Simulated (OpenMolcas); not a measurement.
# FNO-MP2/cc-pCVDZ (RICD fitting, virtual fraction 0.2) run of B2O3 (boron oxide)

Aim: the energy of B2O3 (boron oxide). 

The results are computed with OpenMolcas 26.06.

5 further runs of the same task are left out: 5 set aside as unsound or not needed.

### 1 The structure to begin with

B2O3: 5 atoms, total charge 0, spin state singlet. SMILES: `O=BOB=O`. The shape is that of a GFN2-xTB optimisation.

Bond lengths: O1–B2 1.195 Å, B2–O3 1.286 Å, O3–B4 1.286 Å, B4–O5 1.195 Å. Angles: O1–B2–O3 179.8°, B2–O3–B4 179.9°, O3–B4–O5 179.6°.

### 2 A single-point energy at FNO-MP2/cc-pCVDZ (RICD fitting, virtual fraction 0.2)

Input file job.input:

```
&gateway
 baslib
 $CurrDir
 coord
 5
 angstrom
 O       -0.951530       0.213240      -2.280750
 B       -0.493950       0.113000      -1.181890
 O       -0.000100       0.000590       0.000160
 B        0.493420      -0.108740       1.182470
 O        0.952160      -0.218090       2.280010
 basis
 cc-pCVDZ
 group
 NoSym
 ricd

&seward

&scf
 prorbitals
 1 1

&mbpt2
 fnomp2
 0.2
 domp2
 frozen
 5
```

The basis set cc-pCVDZ is read from a file made from the Basis Set Exchange's data (not shown).

Command:

```sh
$ export MOLCAS_MEM=1860
$ pymolcas job.input > job.log
```

Output:

```text
--- Start Module: gateway ---

                                              &GATEWAY

                       available to each process: 1.9 GB of memory, 1 thread

 Basis Set     1 Label: O.CC-PCVDZ
 Basis set is read from library:.
 basistype.tbl is not found

 Basis Set     2 Label: B.CC-PCVDZ
 Basis set is read from library:.
 basistype.tbl is not found

 Basis Set     3 Label: O.CC-PCVDZ
 Basis set is read from library:.
 basistype.tbl is not found

 Basis Set     4 Label: B.CC-PCVDZ
 Basis set is read from library:.
 basistype.tbl is not found

 Basis Set     5 Label: O.CC-PCVDZ
 Basis set is read from library:.
 basistype.tbl is not found

++    Symmetry information:
      ---------------------

                    Character Table for C1

                             E
                    a        1  x, y, xy, Rz, z, xz, Ry, yz, Rx, I
--

++    Basis set information:
      ----------------------

      Basis set label: O.CC-PCVDZ.........

      Electronic valence basis set:
      ------------------
      Associated Effective Charge   8.000000 au
      Associated Actual Charge      8.000000 au
      Nuclear Model: Point charge

      Shell  nPrim  nBasis  Cartesian Spherical Contaminant
         s      10       4        X
         p       5       3        X
         d       1       1                 X

      Basis set label: B.CC-PCVDZ.........

      Electronic valence basis set:
      ------------------
      Associated Effective Charge   5.000000 au
      Associated Actual Charge      5.000000 au
      Nuclear Model: Point charge

      Shell  nPrim  nBasis  Cartesian Spherical Contaminant
         s      10       4        X
         p       5       3        X
         d       1       1                 X

      Basis set label: O.CC-PCVDZ.........

      Electronic valence basis set:
      ------------------
      Associated Effective Charge   8.000000 au
      Associated Actual Charge      8.000000 au
      Nuclear Model: Point charge

      Shell  nPrim  nBasis  Cartesian Spherical Contaminant
         s      10       4        X
         p       5       3        X
         d       1       1                 X

      Basis set label: B.CC-PCVDZ.........

      Electronic valence basis set:
      ------------------
      Associated Effective Charge   5.000000 au
      Associated Actual Charge      5.000000 au
      Nuclear Model: Point charge

      Shell  nPrim  nBasis  Cartesian Spherical Contaminant
         s      10       4        X
         p       5       3        X
         d       1       1                 X

      Basis set label: O.CC-PCVDZ.........

      Electronic valence basis set:
      ------------------
      Associated Effective Charge   8.000000 au
      Associated Actual Charge      8.000000 au
      Nuclear Model: Point charge

      Shell  nPrim  nBasis  Cartesian Spherical Contaminant
         s      10       4        X
         p       5       3        X
         d       1       1                 X
--

++    Molecular structure info:
      -------------------------

                    ************************************************
                    **** Cartesian Coordinates / bohr, angstrom ****
                    ************************************************

     Center  Label                x              y              z                     x              y              z
        1      O1              -1.798131       0.402965      -4.309993             -0.951530       0.213240      -2.280750
        2      B2              -0.933430       0.213539      -2.233448             -0.493950       0.113000      -1.181890
        3      O3              -0.000189       0.001115       0.000302             -0.000100       0.000590       0.000160
        4      B4               0.932429      -0.205489       2.234544              0.493420      -0.108740       1.182470
        5      O5               1.799322      -0.412130       4.308594              0.952160      -0.218090       2.280010

                    ***************************************
                    *    InterNuclear Distances / bohr    *
                    ***************************************

               1 O1            2 B2            3 O3            4 B4            5 O5
    1 O1       0.000000
    2 B2       2.257349        0.000000
    3 O3       4.687507        2.430166        0.000000
    4 B4       7.117383        4.860038        2.429876        0.000000
    5 O5       9.374758        7.117424        4.687258        2.257407        0.000000

                    *******************************************
                    *    InterNuclear Distances / angstrom    *
                    *******************************************

               1 O1            2 B2            3 O3            4 B4            5 O5
    1 O1       0.000000
    2 B2       1.194538        0.000000
    3 O3       2.480522        1.285988        0.000000
    4 B4       3.766357        2.571822        1.285835        0.000000
    5 O5       4.960908        3.766378        2.480390        1.194568        0.000000

                    **************************************
                    *    Valence Bond Angles / degree    *
                    **************************************
                          Atom centers                 Phi
                      1 O1       2 B2       3 O3       179.79
                      2 B2       3 O3       4 B4       179.86
                      3 O3       4 B4       5 O5       179.62

           ***************************************************************
           *              Valence Dihedral Angles / degree               *
           ***************************************************************
                    Atom centers                       Phi1     Phi2     Theta
           1 O1       2 B2       3 O3       4 B4        179.79   179.86   169.06
           2 B2       3 O3       4 B4       5 O5        179.86   179.62   176.60
--

            Nuclear Potential Energy            118.87910463 au

--- Stop Module: gateway /rc=_RC_ALL_IS_WELL_ ---

--- Start Module: seward ---

                                              &SEWARD

                       available to each process: 1.9 GB of memory, 1 thread

               SEWARD will generate:
                  Multipole Moment integrals up to order  2
                  Kinetic Energy integrals
                  Nuclear Attraction integrals (point charge)
                  One-Electron Hamiltonian integrals
                  Velocity integrals
                  Orbital angular momentum around (  0.0001  -0.0006  -0.0001 )
                  Velocity quadrupole around (  0.0001  -0.0006  -0.0001 )
                  RI decomposed two-electron repulsion integrals stored Cholesky style
                   - acCD auxiliary basis
                   - CD Threshold:   1.00E-04

                   Integrals are discarded if absolute value <: 1.00E-14
                   Integral cutoff threshold is set to       <: 1.00E-16

            Nuclear Potential Energy            118.87910463 au

      Basis set specifications :
      Symmetry species         a
      Basis functions           90

--- Stop Module: seward /rc=_RC_ALL_IS_WELL_ ---

--- Start Module: scf ---

                                                &SCF

                       available to each process: 1.9 GB of memory, 1 thread

++    Input section:
      --------------

      Header of the integral files:

      Cartesian coordinates in angstrom:
      -----------------------------------------------------
      No.  Label        X            Y            Z
      -----------------------------------------------------
       1   O1        -0.95153000   0.21324000  -2.28075000
       2   B2        -0.49395000   0.11300000  -1.18189000
       3   O3        -0.00010000   0.00059000   0.00016000
       4   B4         0.49342000  -0.10874000   1.18247000
       5   O5         0.95216000  -0.21809000   2.28001000
      -----------------------------------------------------
      Nuclear repulsion energy =  118.87910463
--

++    Orbital specifications:
      -----------------------

      Symmetry species               1
                                     a
      Frozen orbitals                0
      Occupied orbitals             17
      Secondary orbitals            73
      Deleted orbitals               0
      Total number of orbitals      90
      Number of basis functions     90
--

      Molecular charge                           0.000

++    Optimization specifications:
      ----------------------------

      SCF Algorithm: LK-RI/DF
      LK screening threshold:                     4.50E-02
      Local-Exchange (LK) algorithm.
       - the density matrix is decomposed
      The actual AO density is used
      Number of density matrices in core                 5
      Maximum number of NDDO SCF iterations            400
      Maximum number of HF SCF iterations              400
      Threshold for SCF energy change             1.00E-09
      Threshold for density matrix                1.00E-04
      Threshold for Fock matrix                   1.50E-04
      Threshold for linear dependence             1.00E-09
      Threshold at which DIIS is turned on        1.50E-01
      Maximum depth in the DIIS procedure                5
      Maximum depth in the BFGS Hessian update          30
      Threshold at which QNR/C2DIIS is turned on  7.50E-02
      Threshold for Norm(delta) (QNR/C2DIIS)      1.00E-03
      All orbitals punched on: SCFORB
--

      Input vectors read from INPORB
      Orbital file label: *Guess orbitals

++ Convergence information
                                   SCF        iterations: Energy and convergence statistics

Iter     Tot. SCF        One-elec.       Two-elec.     Energy      Max Dij or  Max Fij      DNorm      TNorm      AccCon     Time
         Energy          Energy          Energy        Change      Delta Norm                                                in Sec.
   1  -273.464380264  -609.040207195   216.696722299   0.00E+00    4.41E-01*   2.05E-01*    7.77E+00   1.44E+02   None         0.
   2  -273.931293141  -610.288385639   217.477987867  -4.67E-01*   3.28E-01*   1.42E-01*    1.06E+01   1.45E+02   EDIIS        0.
   3  -274.003954727  -612.907635672   220.024576313  -7.27E-02*   3.43E-02*   6.76E-02*    1.01E+01   1.45E+02   EDIIS        0.
   4  -274.144172611  -611.220873325   218.197596081  -1.40E-01*   1.40E-02*   7.66E-03*    1.02E+01   1.45E+02   c2DIIS       0.
   5  -274.146902164  -611.439166500   218.413159704  -2.73E-03*   4.60E-03*   1.79E-03*    1.03E+01   1.45E+02   QNRc2DIIS    0.
   6  -274.146953719  -611.438930566   218.412872216  -5.16E-05*   3.14E-03*   8.58E-04*    1.03E+01   1.45E+02   QNRc2DIIS    0.
   7  -274.146963104  -611.434738979   218.408671243  -9.39E-06*   6.85E-04    2.99E-04*    1.03E+01   1.45E+02   QNRc2DIIS    0.
   8  -274.146964471  -611.433418751   218.407349647  -1.37E-06*   1.85E-04    1.14E-04     1.03E+01   1.45E+02   QNRc2DIIS    0.
   9  -274.146964557  -611.435939623   218.409870434  -8.59E-08*   8.85E-05    5.10E-05     1.03E+01   1.45E+02   QNRc2DIIS    0.
  10  -274.146964578  -611.434632724   218.408563514  -2.06E-08*   9.12E-06    3.15E-06     1.03E+01   1.45E+02   QNRc2DIIS    0.
  11  -274.146964578  -611.434727378   218.408658168  -2.96E-10    2.74E-06    1.20E-06     1.03E+01   1.45E+02   QNRc2DIIS    0.

       Convergence after  11 Iterations
--

 *****************************************************************************************************************************
 *                                             SCF/KS-DFT Program, Final results                                             *
 *                                                       Final Results                                                       *
 *****************************************************************************************************************************

::    Total SCF energy                               -274.1469645782
      One-electron energy                            -611.4347273784
      Two-electron energy                             218.4086581682
      Nuclear repulsion energy                        118.8791046321
      Kinetic energy (interpolated)                   274.2044457207
      Virial theorem                                    0.9997903712
      Total spin, S(S+1)                                0.0000000000
      Total spin, S                                     0.0000000000
      Max non-diagonal density matrix element           0.0000024420
      Max non-diagonal Fock matrix element              0.0000002817

      All orbitals with orbital energies smaller than  E(LUMO)+0.5 are printed

++    Molecular orbitals:
      -------------------

      Title: SCF orbitals

      Molecular orbitals for symmetry species 1: a

          Orbital            1         2         3         4         5         6         7         8         9        10
          Energy          -20.6984  -20.5712  -20.5711   -7.7292   -7.7292   -1.5237   -1.3488   -1.3483   -0.9608   -0.7216
          Occ. No.          2.0000    2.0000    2.0000    2.0000    2.0000    2.0000    2.0000    2.0000    2.0000    2.0000

          Orbital           11        12        13        14        15        16        17        18        19        20
          Energy           -0.7216   -0.6420   -0.6414   -0.5400   -0.5400   -0.5108   -0.5108    0.1129    0.1718    0.1718
          Occ. No.          2.0000    2.0000    2.0000    2.0000    2.0000    2.0000    2.0000    0.0000    0.0000    0.0000

          Orbital           21        22        23        24        25        26        27        28        29        30
          Energy            0.1938    0.1938    0.2095    0.3440    0.4242    0.4441    0.4441    0.4700    0.4700    0.4787
          Occ. No.          0.0000    0.0000    0.0000    0.0000    0.0000    0.0000    0.0000    0.0000    0.0000    0.0000

--

++    Molecular charges:
      ------------------

      Mulliken charges per centre and basis function type
      ---------------------------------------------------

                O1      B2      O3      B4      O5
      1s       3.6848  2.7250  3.5120  2.7250  3.6848
      2px      1.5181  0.5180  1.6401  0.5180  1.5179
      2pz      1.4348  0.7451  1.1832  0.7450  1.4353
      2py      1.5346  0.4725  1.7319  0.4726  1.5344
      3d2+     0.0009  0.0172  0.0003  0.0173  0.0009
      3d1+     0.0055  0.0861  0.0023  0.0860  0.0055
      3d0      0.0065  0.0893  0.0031  0.0894  0.0065
      3d1-     0.0048  0.1006  0.0014  0.1003  0.0048
      3d2-     0.0009  0.0182  0.0003  0.0183  0.0009
      Total    8.1908  4.7719  8.0744  4.7720  8.1909

      N-E     -0.1908  0.2281 -0.0744  0.2280 -0.1909

      Total electronic charge=   34.000000

      Total            charge=   -0.000000
--

++    Molecular properties:
      ---------------------

      Charge (e):
                      =   -0.0000
      Dipole Moment (debye):
      Origin of the operator (angstrom)=    0.0000   -0.0003   -0.0000
                   X= -4.3620E-03               Y=  3.1855E-02               Z=  3.4948E-03           Total=  3.2342E-02
      Quadrupole Moment (debye*angstrom):
      Origin of the operator (angstrom)=    0.0000   -0.0003   -0.0000
                  XX= -2.7315E+01              XY=  7.6372E-01              XZ= -8.0417E+00              YY= -2.4133E+01
                  YZ=  1.8302E+00              ZZ= -4.3229E+01
      In traceless form (debye*angstrom)
                  XX=  6.3663E+00              XY=  1.1456E+00              XZ= -1.2063E+01              YY=  1.1140E+01
                  YZ=  2.7452E+00              ZZ= -1.7506E+01
--

--- Stop Module: scf /rc=_RC_ALL_IS_WELL_ ---
--- Module scf spent 1 second ---

--- Start Module: mbpt2 ---

                                               &MBPT2

                       available to each process: 1.9 GB of memory, 1 thread

WARNING!
Default frozen orbitals as non valence orbitals is overwritten by user input.
Default values:   5

      Cartesian coordinates in angstrom:
      -----------------------------------------------------
      No.  Label        X            Y            Z
      -----------------------------------------------------
       1   O1        -0.95153000   0.21324000  -2.28075000
       2   B2        -0.49395000   0.11300000  -1.18189000
       3   O3        -0.00010000   0.00059000   0.00016000
       4   B4         0.49342000  -0.10874000   1.18247000
       5   O5         0.95216000  -0.21809000   2.28001000
      -----------------------------------------------------
      Nuclear repulsion energy =  118.87910463

      Contents of RUNFILE file:
      -------------------------

      Symmetry species                           1
                                                 a
      Number of basis functions                 90
      Frozen occupied orbitals                   5
      Active occupied orbitals                  12
      Active external orbitals                  73
      Deleted external orbitals                  0

      Reference numbers of frozen occupied orbitals according to the original input sequence
      symmetry species 1                        1  2  3  4  5

      Energies of the active occupied orbitals

      symmetry species 1                    -1.523657     -1.348775     -1.348277     -0.960763     -0.721595
                                            -0.721595     -0.641972     -0.641425     -0.540036     -0.540036
                                            -0.510778     -0.510778

      Energies of the active external orbitals

      symmetry species 1                     0.112908      0.171792      0.171819      0.193790      0.193795
                                             0.209499      0.344028      0.424246      0.444087      0.444105
                                             0.470000      0.470028      0.478651      0.703913      0.796890
                                             0.796890      0.856394      0.856394      1.022500      1.075325
                                             1.080844      1.089395      1.089414      1.172195      1.172201
                                             1.294186      1.294215      1.361353      1.361357      1.434566
                                             1.570303      1.630719      1.630738      1.701505      1.928067
                                             1.935032      2.264726      2.532588      2.822318      2.822318
                                             3.005598      3.005598      3.034272      3.034272      3.073055
                                             3.073112      3.536340      3.536479      3.542232      3.641131
                                             3.641144      3.777312      4.082043     14.208348     14.224183
                                            15.667597     15.667656     15.713134     15.713150     17.103872
                                            17.342404     34.386979     34.522273     34.552011     39.135698
                                            39.135700     39.257424     39.257432     39.292026     39.292027
                                            39.449980     39.768140     40.117141

      ********************************************************************************************************
      *                                               Results                                                *
      ********************************************************************************************************

-------------------------------------------------------
 Start FNO-MP2 section
-------------------------------------------------------

 NOs specified:  20% of the total virtual space
 ------------------------------------------------------
    Symm.     Trace     (Full Dmat)     (Partial Dmat)
 ------------------------------------------------------
       1               0.347539E-01      0.276879E-01
 ------------------------------------------------------
   Sum :               0.347539E-01      0.276879E-01
 ------------------------------------------------------

 Secondary orbitals after selection:  14
 Deleted orbitals after selection:    59

 Energies of the active virtual orbitals

 symmetry species 1                          0.386995      0.387004      0.510342      0.510365      0.601488
                                             0.799974      1.217774      1.217799      1.284287      1.438138
                                             1.560172      1.598745      1.598746      2.507694

-------------------------------------------------------
 End FNO-MP2 section
-------------------------------------------------------

       SCF energy                           =     -274.1469645782 a.u.
       Second-order correlation energy      =       -0.4284549095 a.u.
       ( Opposite-Spin contribution         =       -0.2785413097 )
       ( Same-Spin contribution             =       -0.1095538914 )
       ( Truncation error estimate          =       -0.0403597084 )

       Total energy                         =     -274.5754194878 a.u.

       Reference weight ( Cref**2 )         =        0.88140

::    Total MBPT2 energy                             -274.5754194878

       Zeroth-order energy (E0)             =      -55.7383064101 a.u.

       Shanks-type energy S1(E)             =     -274.5762616450 a.u.

--- Stop Module: mbpt2 /rc=_RC_ALL_IS_WELL_ ---

.##################.
.# Happy landing! #.
.##################.

    Timing: Wall=3.08 User=2.67 System=0.40
```

Run time: 3.3 s. Hardware: 1 thread of Arm Neoverse V1, shared host; peak memory 0.089 GiB.

### 3 Summary of results

Level: FNO-MP2/cc-pCVDZ (RICD fitting, virtual fraction 0.2), 5 core orbitals frozen.

| quantity | value |
| --- | --- |
| total energy | -274.57542 Eh |
| dipole moment (mean-field density) | 0.03 D |
| HOMO energy (Hartree–Fock orbitals) | -13.90 eV |
| LUMO energy (Hartree–Fock orbitals) | 3.07 eV |
| HOMO–LUMO gap (Hartree–Fock orbitals) | 16.97 eV |
| correlation energy (5 core orbitals frozen) | -428.5 mEh |
